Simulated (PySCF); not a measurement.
**Tm2H6: forces at shaken geometries**

Aim: move all atoms of relaxed Tm2H6 at random and read energies and forces. It is a constructed species; whether it can be made isn't addressed.

Method: BP86, Tm lcecp-1-SVP with ECP58, H def2-SVP; scalar-relativistic core potentials, no spin–orbit coupling; program: PySCF 2.14.0.

2 further runs of the same task are left out: 2 for a known fault of the program. Runs told in other sessions of the task aren't counted.

## Step 1: The system as given

8 atoms, charge 0, spin multiplicity 1.

Bond lengths: Tm1–Tm2 3.478 Å, Tm1–H3 2.143 Å, Tm1–H4 2.143 Å, Tm1–H5 1.973 Å, Tm1–H6 1.973 Å, Tm2–H3 2.143 Å, Tm2–H4 2.143 Å, Tm2–H7 1.973 Å, Tm2–H8 1.973 Å. Angles: Tm2–Tm1–H3 35.7°, Tm2–Tm1–H4 35.7°, Tm2–Tm1–H5 123.2°, Tm2–Tm1–H6 123.2°, H3–Tm1–H4 71.5°, H3–Tm1–H5 116.4°, H3–Tm1–H6 116.4°, H4–Tm1–H5 116.4°, H4–Tm1–H6 116.4°, H5–Tm1–H6 113.6°, Tm1–Tm2–H3 35.7°, Tm1–Tm2–H4 35.7°, Tm1–Tm2–H7 123.2°, Tm1–Tm2–H8 123.2°, H3–Tm2–H4 71.5°, H3–Tm2–H7 116.4°, H3–Tm2–H8 116.4°, H4–Tm2–H7 116.4° and more.

Coordinates:

```mol
H6Tm2
  3D, bonds by distance, orders not assigned

  8  9  0  0  0  0  0  0  0  0999 V2000
    0.0000    0.0000    1.7392 Tm  0  0
   -0.0000   -0.0000   -1.7392 Tm  0  0
    1.2513    0.0000   -0.0000 H   0  0
   -1.2513   -0.0000    0.0000 H   0  0
    0.0000    1.6510    2.8195 H   0  0
    0.0000   -1.6510    2.8195 H   0  0
   -0.0000    1.6510   -2.8195 H   0  0
   -0.0000   -1.6510   -2.8195 H   0  0
  1  2  8  0
  1  3  8  0
  1  4  8  0
  1  5  8  0
  1  6  8  0
  2  3  8  0
  2  4  8  0
  2  7  8  0
  2  8  8  0
M  END
```

Formal oxidation states: Tm +3. Each metal's 12 4f electrons lie in its core potential, so multiplicities, spins and levels count the valence alone. An earlier session relaxed this geometry at BP86, Tm lcecp-1-SVP with ECP58, H def2-SVP (singlet, point group D2h).

Its energy there is -81.282033 Eh.

## Step 2: Atoms moved at random, σ = 0.06 Å

Input file run.py (the lines that set the calculation):

```python
mol = gto.M(atom='''
Tm     0.02034     0.12151     1.73464
Tm     0.02328     0.00155    -1.72559
H      1.25331    -0.02008    -0.01984
H     -1.13086     0.06116     0.02025
H     -0.10312     1.59611     2.84961
H     -0.04206    -1.62240     2.81357
H      0.04750     1.58902    -2.83160
H     -0.06840    -1.72687    -2.84103''',
    basis={'Tm': 'lcecp-1-SVP', 'H': 'def2-SVP'},
    ecp={'Tm': 'lcecp-1-SVP'},
    charge=0, spin=0)
mf = dft.RKS(mol, xc='B88,P86')
mf.grids.atom_grid = (50, 194)  # f atoms: unpruned, at least (60, 302)
mf = mf.density_fit()  # fitting sets: Tm AutoAux, H def2-universal-JKFIT
mf.conv_tol = 1e-08; mf.max_cycle = 55
mf.kernel(dm0)  # dm0: the density of the relaxed state
```

Command:

```bash
$ OMP_NUM_THREADS=2 python run.py
```

Output:

```text
init E= -81.2811927867772
  HOMO = -0.222173519974477  LUMO = -0.108956762609342  gap/eV = 3.08078
cycle= 1 E= -81.2750093321593  delta_E= 0.00618  |g|= 0.0407  |ddm|= 0.234
  HOMO = -0.212849261600321  LUMO = -0.107731493251318  gap/eV = 2.86040
cycle= 2 E= -81.2746715259027  delta_E= 0.000338  |g|= 0.0505  |ddm|= 0.154
  HOMO = -0.217132792451067  LUMO = -0.106709000099876  gap/eV = 3.00478
cycle= 3 E= -81.2756797278967  delta_E= -0.00101  |g|= 0.00373  |ddm|= 0.0833
  HOMO = -0.217493779886368  LUMO = -0.107383877283764  gap/eV = 2.99624
cycle= 4 E= -81.275685168589  delta_E= -5.44e-06  |g|= 0.00143  |ddm|= 0.0109
  HOMO = -0.217494539976887  LUMO = -0.107210659491798  gap/eV = 3.00098
cycle= 5 E= -81.2756860839511  delta_E= -9.15e-07  |g|= 0.000293  |ddm|= 0.00338
  HOMO = -0.217475962671126  LUMO = -0.107223566744547  gap/eV = 3.00012
cycle= 6 E= -81.2756861092256  delta_E= -2.53e-08  |g|= 5.76e-05  |ddm|= 0.000523
  HOMO = -0.217477449743279  LUMO = -0.107221231577263  gap/eV = 3.00022
cycle= 7 E= -81.2756861103415  delta_E= -1.12e-09  |g|= 8.28e-06  |ddm|= 9.1e-05
  HOMO = -0.217478682095867  LUMO = -0.107221858626834  gap/eV = 3.00024
Extra cycle  E= -81.2756861103491  delta_E= -7.59e-12  |g|= 6.85e-06  |ddm|= 2.3e-05
converged SCF energy = -81.2756861103491
```

Run time: 5.7 s. Hardware: 2 threads of Arm Neoverse V1, shared host.

It gives: E = -81.275686 Eh (+0.173 eV from the relaxed state), HOMO -5.92 eV, LUMO -2.92 eV, Mulliken charge on Tm1 +0.64 e, largest force component 1.713 eV/Å. 

```tsv
atom	Fx	Fy	Fz (eV/Å)
Tm1	0.215	-1.713	-0.071
Tm2	-0.008	-0.866	-0.457
H3	0.192	0.161	0.112
H4	-0.406	0.110	-0.115
H5	-0.043	1.043	0.614
H6	0.012	0.482	-0.282
H7	0.008	0.312	-0.134
H8	0.030	0.473	0.334
```

## Step 3: Atoms moved at random, σ = 0.1 Å

Input file run.py (the lines that set the calculation):

```python
mol = gto.M(atom='''
Tm    -0.02862    -0.02027     1.84486
Tm    -0.13823    -0.09416    -1.93152
H      1.36687     0.07838     0.01324
H     -1.27736     0.03810     0.03229
H      0.09741     1.66785     3.00864
H     -0.00032    -1.83900     2.69150
H      0.06834     1.72886    -2.81981
H     -0.08810    -1.55976    -2.83919''',
    basis={'Tm': 'lcecp-1-SVP', 'H': 'def2-SVP'},
    ecp={'Tm': 'lcecp-1-SVP'},
    charge=0, spin=0)
mf = dft.RKS(mol, xc='B88,P86')
mf.grids.atom_grid = (50, 194)  # f atoms: unpruned, at least (60, 302)
mf = mf.density_fit()  # fitting sets: Tm AutoAux, H def2-universal-JKFIT
mf.conv_tol = 1e-08; mf.max_cycle = 55
mf.kernel(dm0)  # dm0: the density of the relaxed state
```

Command:

```bash
$ OMP_NUM_THREADS=2 python run.py
```

Output:

```text
init E= -81.2123886533666
  HOMO = -0.24227663837632  LUMO = -0.132785609458668  gap/eV = 2.97940
cycle= 1 E= -81.2498710273622  delta_E= -0.0375  |g|= 0.0953  |ddm|= 0.495
  HOMO = -0.207137762238933  LUMO = -0.103847719374077  gap/eV = 2.81067
cycle= 2 E= -81.2493535637632  delta_E= 0.000517  |g|= 0.108  |ddm|= 0.37
  HOMO = -0.211618325728203  LUMO = -0.106733201417573  gap/eV = 2.85407
cycle= 3 E= -81.2537859038028  delta_E= -0.00443  |g|= 0.00868  |ddm|= 0.178
  HOMO = -0.212918683768105  LUMO = -0.107614863577606  gap/eV = 2.86546
cycle= 4 E= -81.2538123883769  delta_E= -2.65e-05  |g|= 0.00374  |ddm|= 0.024
  HOMO = -0.213384298189214  LUMO = -0.107535659767314  gap/eV = 2.88029
cycle= 5 E= -81.2538191782006  delta_E= -6.79e-06  |g|= 0.000766  |ddm|= 0.00934
  HOMO = -0.213213524698734  LUMO = -0.107619985039781  gap/eV = 2.87335
cycle= 6 E= -81.253819486273  delta_E= -3.08e-07  |g|= 0.000188  |ddm|= 0.00197
  HOMO = -0.213221924475703  LUMO = -0.107593111662916  gap/eV = 2.87431
cycle= 7 E= -81.2538195024116  delta_E= -1.61e-08  |g|= 3.23e-05  |ddm|= 0.000418
  HOMO = -0.213229924068248  LUMO = -0.107596614688214  gap/eV = 2.87443
cycle= 8 E= -81.253819502824  delta_E= -4.12e-10  |g|= 9.46e-06  |ddm|= 8.24e-05
  HOMO = -0.213227759249091  LUMO = -0.107596543064925  gap/eV = 2.87437
Extra cycle  E= -81.2538195028219  delta_E= 2.13e-12  |g|= 9.83e-06  |ddm|= 3.83e-05
converged SCF energy = -81.2538195028219
```

Run time: 5.8 s. Hardware: 2 threads of Arm Neoverse V1, shared host.

Read off: E = -81.253820 Eh (+0.768 eV from the relaxed state), HOMO -5.80 eV, LUMO -2.93 eV, Mulliken charge on Tm1 +0.64 e, largest force component 3.391 eV/Å. 

```tsv
atom	Fx	Fy	Fz (eV/Å)
Tm1	0.372	0.316	-0.857
Tm2	0.356	3.391	3.180
H3	-0.761	-0.239	-0.124
H4	0.154	-0.148	-0.171
H5	-0.081	-0.500	-0.194
H6	-0.018	0.255	0.029
H7	-0.097	-0.549	-0.092
H8	0.075	-2.526	-1.771
```

## Step 4: Atoms moved at random, σ = 0.1 Å

Input file run.py (the lines that set the calculation):

```python
mol = gto.M(atom='''
Tm    -0.04755    -0.06413     1.67520
Tm     0.13817     0.01999    -1.71173
H      1.27079    -0.01408     0.05749
H     -1.30116     0.09493    -0.08752
H     -0.11760     1.56537     2.95953
H     -0.01033    -1.60761     2.85824
H     -0.01193     1.68984    -2.96732
H      0.07962    -1.68430    -2.78390''',
    basis={'Tm': 'lcecp-1-SVP', 'H': 'def2-SVP'},
    ecp={'Tm': 'lcecp-1-SVP'},
    charge=0, spin=0)
mf = dft.RKS(mol, xc='B88,P86')
mf.grids.atom_grid = (50, 194)  # f atoms: unpruned, at least (60, 302)
mf = mf.density_fit()  # fitting sets: Tm AutoAux, H def2-universal-JKFIT
mf.conv_tol = 1e-08; mf.max_cycle = 55
mf.kernel(dm0)  # dm0: the density of the relaxed state
```

Command:

```bash
$ OMP_NUM_THREADS=2 python run.py
```

Output:

```text
init E= -81.2581852773845
  HOMO = -0.232719344201129  LUMO = -0.125048441395636  gap/eV = 2.92987
cycle= 1 E= -81.2744323671578  delta_E= -0.0162  |g|= 0.0357  |ddm|= 0.267
  HOMO = -0.214578566479761  LUMO = -0.115237989213705  gap/eV = 2.70319
cycle= 2 E= -81.2741884082427  delta_E= 0.000244  |g|= 0.0438  |ddm|= 0.149
  HOMO = -0.218992615469983  LUMO = -0.114078260906225  gap/eV = 2.85487
cycle= 3 E= -81.2749980617002  delta_E= -0.00081  |g|= 0.00484  |ddm|= 0.08
  HOMO = -0.219711384089969  LUMO = -0.115130523980808  gap/eV = 2.84579
cycle= 4 E= -81.2750081210683  delta_E= -1.01e-05  |g|= 0.00174  |ddm|= 0.0137
  HOMO = -0.219724780411438  LUMO = -0.114956405726111  gap/eV = 2.85089
cycle= 5 E= -81.2750093903723  delta_E= -1.27e-06  |g|= 0.000416  |ddm|= 0.00418
  HOMO = -0.219702119633875  LUMO = -0.114984137780738  gap/eV = 2.84952
cycle= 6 E= -81.2750094603871  delta_E= -7e-08  |g|= 9.35e-05  |ddm|= 0.000841
  HOMO = -0.219700801550456  LUMO = -0.114978936228389  gap/eV = 2.84963
cycle= 7 E= -81.2750094633257  delta_E= -2.94e-09  |g|= 1.42e-05  |ddm|= 0.000151
  HOMO = -0.219703517526818  LUMO = -0.114978006310101  gap/eV = 2.84973
Extra cycle  E= -81.2750094632901  delta_E= 3.56e-11  |g|= 1.65e-05  |ddm|= 5.96e-05
converged SCF energy = -81.2750094632901
```

Wall time 5.7 s (2 threads of Arm Neoverse V1, shared host).

Result: E = -81.275009 Eh (+0.191 eV from the relaxed state), HOMO -5.98 eV, LUMO -3.13 eV, Mulliken charge on Tm1 +0.64 e, largest force component 1.117 eV/Å. 

```tsv
atom	Fx	Fy	Fz (eV/Å)
Tm1	-0.276	0.883	1.065
Tm2	-0.435	0.374	-1.117
H3	0.220	0.013	-0.053
H4	0.276	-0.154	-0.053
H5	0.057	-0.495	-0.572
H6	-0.017	-0.284	-0.069
H7	0.137	-0.601	0.546
H8	0.037	0.265	0.254
```

## Step 5: The displacements side by side

| σ (Å) | energy rise (eV) | harmonic estimate −½ F·u (eV) | largest force component (eV/Å) |
| --- | --- | --- | --- |
| 0.06 | 0.173 | 0.171 | 1.71 |
| 0.1 | 0.768 | 0.784 | 3.39 |
| 0.1 | 0.191 | 0.190 | 1.12 |

Every displacement raises the energy. For a harmonic well the rise equals −½ F·u; the two differ by at most 2 % here (a move with σ = 0.1 Å), from anharmonicity, the grid and the small forces left at the relaxed point. The bases are small and lack diffuse functions. Spin–orbit coupling is left out. The core potential fixes the 4f count, so no charge can pass from the ligands into that shell.
